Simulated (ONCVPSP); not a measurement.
# Pseudopotential generation for copper: ONCV, PBE

Aim: build the potential from the settings below, then test how well it stands in for the atom: other configurations, scattering, ghost states and the plane-wave cutoff that it needs.

The numbers are computed with ONCVPSP 4.0.1.1 (patched build) (PBE, scalar-relativistic, spin-unpolarised reference atom).

## 1. Starting point

Typed settings, in words:

- element: copper (Cu, Z = 29)
- type: optimised norm-conserving Vanderbilt (ONCV)
- frozen core: [Ne]
- valence charge: 19
- reference configuration: 3s2 3p6 3d10 (charge +1)
- partial waves: 3s: rc 0.90 bohr, ncon 4, nbas 9, qcut 14.3 1/bohr, 1 projector; 3p: rc 0.90 bohr, ncon 4, nbas 8, qcut 17.6 1/bohr, 2 projectors, debl 3.2 Ha; 3d: rc 1.25 bohr, ncon 5, nbas 10, qcut 14 1/bohr, 3 projectors, debl 3.2 Ha
- local potential: polynomial inside 0.75 bohr (lpopt 2, dvloc0 1 Ha)
- core correction: not asked for

The outer shells as boxes (Hund's rule for the drawing; the calculation is spin-unpolarised):

```
[Ne] core
3s [↑↓]
3p [↑↓][↑↓][↑↓]
3d [↑↓][↑↓][↑↓][↑↓][↑↓]
```

The nodes and maxima of the atom's own shells, from an earlier all-electron run, set the scale for the radii.

All-electron outer shells of the reference configuration (PBE, scalar-relativistic, ld1.x):

```
shell  level (eV)  outermost node (bohr)  outermost maximum (bohr)
   3s     -123.32                   0.29                      0.61
   3p      -80.79                   0.26                      0.62
   3d      -13.66                      –                      0.60
   4s      -11.89                   0.89                      2.13
   4p       -6.55                   0.97                      2.81
```

## 2. The generation run

File Cu.dat:

```
# ATOM AND REFERENCE CONFIGURATION
# atsym  z   nc   nv     iexc    psfile
  Cu 29.00    3    3        4      upf
#
#   n    l    f
    1    0    2.00
    2    0    2.00
    2    1    6.00
    3    0    2.00
    3    1    6.00
    3    2   10.00
#
# PSEUDOPOTENTIAL AND OPTIMIZATION
# lmax
    2
#
#   l,   rc,      ep,       ncon, nbas, qcut
    0    0.90    0.00    4    9   14.30
    1    0.90    0.00    4    8   17.60
    2    1.25    0.00    5   10   14.00
#
# LOCAL POTENTIAL
# lloc, lpopt,  rc(5),   dvloc0
    4    2    0.75    1.00
#
# VANDERBILT-KLEINMAN-BYLANDER PROJECTORs
# l, nproj, debl
    0    1    2.60
    1    2    3.20
    2    3    3.20
#
# MODEL CORE CHARGE
# icmod, fcfact, rcfact
    0    0.00    0.00
#
# LOG DERIVATIVE ANALYSIS
# epsh1, epsh2, depsh
   -6.00    5.00    0.04
#
# OUTPUT GRID
# rlmax, drl
    6.00    0.01
#
# TEST CONFIGURATIONS
# ncnf
    4
# nvcnf
#   n    l    f
    4
    3    0    2.00
    3    1    6.00
    3    2   10.00
    4    0    1.00
#
    3
    3    0    2.00
    3    1    6.00
    3    2    9.00
#
    3
    3    0    2.00
    3    1    6.00
    3    2    8.00
#
    4
    3    0    2.00
    3    1    6.00
    3    2    9.00
    4    0    2.00
#
```

Command:

```console
oncvpsp.x < Cu.dat > Cu.out
```

What the program wrote to Cu.out (without the consistency checks and plot data):

```text
ONCVPSP  (Optimized Norm-Conservinng Vanderbilt PSeudopotential)
scalar-relativistic version 4.0.1.1, modified

#   n    l    f        energy (Ha)
    1    0    2.00    -3.2559187E+02
    2    0    2.00    -3.9352904E+01
    2    1    6.00    -3.4006787E+01
    3    0    2.00    -4.5320059E+00
    3    1    6.00    -2.9691310E+00
    3    2   10.00    -5.0194273E-01

Reference configufation results
  iterations    33
  all-electron total energy (Ha)   -1.65454971D+03

Begin loop to  construct optimized pseudo wave functions
and semi-local pseudopoentials for all angular momenta

Calculating optimized projector #   1

 for l=   0

    Fraction of norm inside rc  0.783606
    Optimizing pswf for qcut=  14.28 a_B^-1,  ecut= 101.96 Ha
    Residual kinetic energy error=  1.34D-06 Ha

    Energy error per electron        Cutoff
         Ha          eV             Ha
         0.01000     0.27211       57.98
         0.00100     0.02721       73.01
         0.00010     0.00272       84.72
         0.00001     0.00027       93.75

   Wellstate for l =  1  n =  4
     eigenvalue =   0.2309
     asymptotic potential =   0.7309
     half-point radius =  2.1398

Calculating optimized projector #   1

 for l=   1

    Fraction of norm inside rc  0.730699
    Optimizing pswf for qcut=  17.58 a_B^-1,  ecut= 154.57 Ha
    Residual kinetic energy error=  2.53D-08 Ha

    Energy error per electron        Cutoff
         Ha          eV             Ha
         0.01000     0.27211       34.49
         0.00100     0.02721       78.06
         0.00010     0.00272      101.45
         0.00001     0.00027      118.58

Calculating optimized projector #   2

 for l=   1

    Fraction of norm inside rc  0.045669
    Optimizing pswf for qcut=  17.58 a_B^-1,  ecut= 154.57 Ha
    Residual kinetic energy error=  2.36D-09 Ha

    Energy error per electron        Cutoff
         Ha          eV             Ha
         0.01000     0.27211       26.60
         0.00100     0.02721       37.71
         0.00010     0.00272       85.47
         0.00001     0.00027      107.33

   Wellstate for l =  2  n =  5
     eigenvalue =   2.6981
     asymptotic potential =   3.1981
     half-point radius =  2.7505

   Wellstate for l =  2  n =  6
     eigenvalue =   5.8981
     asymptotic potential =   6.3981
     half-point radius =  2.5916

Calculating optimized projector #   1

 for l=   2

    Fraction of norm inside rc  0.738548
    Optimizing pswf for qcut=  13.99 a_B^-1,  ecut=  97.88 Ha
    Residual kinetic energy error=  1.66D-06 Ha

    Energy error per electron        Cutoff
         Ha          eV             Ha
         0.01000     0.27211       63.05
         0.00100     0.02721       74.85
         0.00010     0.00272       84.25
         0.00001     0.00027       91.58

Calculating optimized projector #   2

 for l=   2

    Fraction of norm inside rc  0.072535
    Optimizing pswf for qcut=  13.99 a_B^-1,  ecut=  97.88 Ha
    Residual kinetic energy error=  3.94D-06 Ha

    Energy error per electron        Cutoff
         Ha          eV             Ha
         0.01000     0.27211       60.43
         0.00100     0.02721       74.62
         0.00010     0.00272       85.51
         0.00001     0.00027       94.32

Calculating optimized projector #   3

 for l=   2

    Fraction of norm inside rc  0.083161
    Optimizing pswf for qcut=  13.99 a_B^-1,  ecut=  97.88 Ha
    Residual kinetic energy error=  2.13D-05 Ha

    Energy error per electron        Cutoff
         Ha          eV             Ha
         0.01000     0.27211       66.20
         0.00100     0.02721       80.82
         0.00010     0.00272       91.67
         0.00001     0.00027      104.28

Construct Vanderbilt / Kleinmman-Bylander projectors

B matrix Hermiticity error, ll=   1
   1   2    4.5937E-04

  Orthonormal projector coefficients  2.6650E+00 -1.0786E+00

B matrix Hermiticity error, ll=   2
   1   2   -3.2426E-04
   1   3    4.4075E-04
   2   3    1.6811E-04

  Orthonormal projector coefficients -1.8510E+01 -7.5957E+00 -1.5305E+00

Pseudoatom total energy -194.098745

Diagnostic tests using Vanderbilt-Kleinman-Bylander pseudopotentials
  1 or more projectors used as specified by nproj input data

   l    rcore       rmatch      e in        delta e   norm test  slope test

   0   0.9005441   0.9278866  -4.5320059  -0.0000499   0.9999889   1.0000142

   1   0.9005441   0.9278866  -2.9691310  -0.0000164   1.0002146   1.0002729
   1   0.9005441   0.9278866   0.2308690   0.0000655   1.0004785   1.0004785

   2   1.2513936   1.2893886  -0.5019427  -0.0000108   1.0001448   1.0001424
   2   1.2513936   1.2893886   2.6980573   0.0000694   1.0003146   1.0003146
   2   1.2513936   1.2893886   5.8980573   0.0001221   1.0004272   1.0004272

 Testing for bound ghosts
   n   l    E NL Schr. Eq   E Basis Diag.   E Cutoff

   1   0       -4.532056       -4.531806    323.83

   2   1       -2.969147       -2.967873    373.14

   3   2       -0.501954       -0.495946    432.70

 Testing for highly-localized positive-energy ghosts
       l    <radius>/rc     E Basis Diag.   E Cutoff

Test configuration 0

   n   l     f        eae           eps        diff
   1   0  2.0000 -325.59186900
   2   0  2.0000  -39.35290449
   2   1  6.0000  -34.00678728
   3   0  2.0000   -4.53200588   -4.53205578   -4.99D-05
   3   1  6.0000   -2.96913099   -2.96914744   -1.64D-05
   3   2 10.0000   -0.50194273   -0.50195353   -1.08D-05

    Total energies and differences
      AE_ref= -1.65454971D+03  AE_tst= -1.65454971D+03  dif=  0.00D+00
      PS_ref= -1.94098745D+02  PS_tst= -1.94098745D+02  dif= -1.02D-12
      PSP excitation error=  1.02D-12

Test configuration 1

   n   l     f        eae           eps        diff
   1   0  2.0000 -325.27451999
   2   0  2.0000  -39.04522397
   2   1  6.0000  -33.69828223
   3   0  2.0000   -4.21529237   -4.21543179   -1.39D-04
   3   1  6.0000   -2.65123870   -2.65141283   -1.74D-04
   3   2 10.0000   -0.18516466   -0.18475510    4.10D-04
   4   0  1.0000   -0.16941097   -0.16991716   -5.06D-04

    Total energies and differences
      AE_ref= -1.65454971D+03  AE_tst= -1.65484922D+03  dif= -3.00D-01
      PS_ref= -1.94098745D+02  PS_tst= -1.94398886D+02  dif= -3.00D-01
      PSP excitation error=  6.28D-04

Test configuration 2

   n   l     f        eae           eps        diff
   1   0  2.0000 -326.21755518
   2   0  2.0000  -39.99094519
   2   1  6.0000  -34.64342349
   3   0  2.0000   -5.15541721   -5.15574383   -3.27D-04
   3   1  6.0000   -3.58743895   -3.58783214   -3.93D-04
   3   2  9.0000   -1.08881248   -1.08850413    3.08D-04

    Total energies and differences
      AE_ref= -1.65454971D+03  AE_tst= -1.65376575D+03  dif=  7.84D-01
      PS_ref= -1.94098745D+02  PS_tst= -1.93314820D+02  dif=  7.84D-01
      PSP excitation error=  3.02D-05

Test configuration 3

   n   l     f        eae           eps        diff
   1   0  2.0000 -326.98917842
   2   0  2.0000  -40.78273461
   2   1  6.0000  -35.43330306
   3   0  2.0000   -5.90521701   -5.90569142   -4.74D-04
   3   1  6.0000   -4.32924979   -4.32995707   -7.07D-04
   3   2  8.0000   -1.79749025   -1.79518437    2.31D-03

    Total energies and differences
      AE_ref= -1.65454971D+03  AE_tst= -1.65233181D+03  dif=  2.22D+00
      PS_ref= -1.94098745D+02  PS_tst= -1.91881864D+02  dif=  2.22D+00
      PSP excitation error=  1.02D-03

Test configuration 4

   n   l     f        eae           eps        diff
   1   0  2.0000 -325.46576020
   2   0  2.0000  -39.25781283
   2   1  6.0000  -33.90875409
   3   0  2.0000   -4.40982368   -4.40958230    2.41D-04
   3   1  6.0000   -2.84098750   -2.84095902    2.85D-05
   3   2  9.0000   -0.34980146   -0.34814312    1.66D-03
   4   0  2.0000   -0.21359831   -0.21414922   -5.51D-04

    Total energies and differences
      AE_ref= -1.65454971D+03  AE_tst= -1.65477676D+03  dif= -2.27D-01
      PS_ref= -1.94098745D+02  PS_tst= -1.94327958D+02  dif= -2.29D-01
      PSP excitation error=  2.17D-03
```

Wall time 5.2 s (1 thread of Neoverse-V1, shared host).

All-electron and pseudo partial waves u(r) = r·R(r), from the program's wave files:

```
r (bohr)    3s AE   3s PS
   0.062   0.0761  0.0531
   0.125  -0.6008  0.1344
   0.188  -0.6575  0.2612
   0.250  -0.2970  0.4328
   0.312   0.1904  0.6372
   0.375   0.6431  0.8527
   0.438   0.9826  1.0470
   0.500   1.1937  1.1926
   0.562   1.2989  1.2796
   0.625   1.3216  1.3056
   0.688   1.2848  1.2769
   0.750   1.2113  1.2088
   0.812   1.1167  1.1163
   0.875   1.0104  1.0104
   0.938   0.9021  0.9021
   1.000   0.7987  0.7987
   1.062   0.7014  0.7014
   1.125   0.6106  0.6106
   1.188   0.5287  0.5287
   1.250   0.4567  0.4567
   1.312   0.3931  0.3931
   1.375   0.3364  0.3364
   1.438   0.2872  0.2872
   1.500   0.2451  0.2451
   1.562   0.2089  0.2089
   1.625   0.1772  0.1772
```

## 3. The configuration tests of the same run

Energies count from the reference configuration 3s2 3p6 3d10; the error is all-electron less pseudo.

```csv
valence configuration,charge,ΔE all-electron (eV),error AE − PS (meV)
3s2 3p6 3d10 4s1,0,-8.150,+17
3s2 3p6 3d9,+2,21.333,+0.8
3s2 3p6 3d8,+3,60.352,+28
3s2 3p6 3d9 4s2,0,-6.178,+59
```

## 4. Scattering by logarithmic derivatives

Taken from the files of the generation run. The phase is arctan(r·R′/R) of the radial function R, unwrapped, with energies in Ha. A pole is an energy at which the radial function vanishes at the test radius. The pseudo phase is shifted by a multiple of π to meet the all-electron one at the reference energy. Levels narrower than the energy grid can be missing from the poles. The last column is the largest difference on the grid between −0.5 and +0.5 Ha.

| channel | radius (bohr) | reference (Ha) | poles AE | poles PS | window around the reference with phases within 0.05 rad (Ha) | largest difference near zero (rad) |
| --- | --- | --- | --- | --- | --- | --- |
| s | 0.91 | -4.53 | -0.98 | -1.00 | the whole range | 0.002 |
| p | 0.91 | -2.97 | 0.63 | 0.63 | the whole range | 0.000 |
| d | 1.27 | -0.50 | 0.44 | 0.44 | the whole range | 0.000 |

Phases (rad) along the scan:

```
E (Ha)    s AE    s PS    p AE    p PS
 -5.96  -0.755  -0.757   0.305   0.305
 -5.40  -0.983  -0.983  -0.018  -0.018
 -4.84  -1.143  -1.143  -0.380  -0.380
 -4.28  -1.258  -1.258  -0.703  -0.703
 -3.72  -1.343  -1.343  -0.945  -0.945
 -3.16  -1.408  -1.408  -1.117  -1.117
 -2.60  -1.461  -1.461  -1.240  -1.240
 -2.04  -1.504  -1.505  -1.331  -1.331
 -1.48  -1.541  -1.542  -1.401  -1.401
 -0.92  -1.574  -1.575  -1.457  -1.457
 -0.36  -1.603  -1.605  -1.504  -1.504
  0.20  -1.631  -1.633  -1.543  -1.543
  0.76  -1.657  -1.659  -1.578  -1.578
  1.32  -1.682  -1.685  -1.610  -1.610
  1.88  -1.707  -1.711  -1.640  -1.640
  2.44  -1.732  -1.737  -1.669  -1.669
  3.00  -1.758  -1.765  -1.697  -1.697
  3.56  -1.786  -1.795  -1.726  -1.726
  4.12  -1.816  -1.828  -1.755  -1.755
  4.68  -1.850  -1.865  -1.787  -1.787
```

## 5. Plane-wave cutoff and ghosts

From the same output: the cutoffs (Ha) at which the residual kinetic energy of the hardest occupied pseudo-wave falls to 1 and 0.1 mHa per electron are 78 Ha and 101 Ha.

The program's own ghost test: no bound ghost flagged; no localised positive-energy state flagged.

Cutoff (Ha) at which the first wave of each channel reaches a given error (Ha per electron):

```
  error     s      p     d
1.0e-02  58.0   34.5  63.0
3.2e-03  66.0   60.6  69.1
1.0e-03  73.0   78.1  74.9
3.2e-04  78.7   91.2  79.8
1.0e-04  84.7  101.4  84.2
3.2e-05  89.3  110.4  87.9
1.0e-05  93.8  118.6  91.6
```

## 6. What came out

| quantity | value |
| --- | --- |
| cutoffs for 1 and 0.1 mHa per electron, occupied waves | 78 Ha and 101 Ha |
| bound ghosts | none found |
| GHOST(+) flags | none at low energy |
| largest test error (AE − PS) | +59 meV, for 3s2 3p6 3d9 4s2 |
| largest phase difference near zero energy, channels read | 0.002 rad |

**Reading.** By total energies transferability is fair: the largest error is 59 meV on 6.2 eV, for 3s2 3p6 3d9 4s2. The potential is very hard: the looser tolerance needs 78 Ha. It is free of bound ghosts as far as tested. Near zero energy the phases of the channels with partial waves agree within 0.002 rad. These are tests on the free atom; a crystal test is still owed.
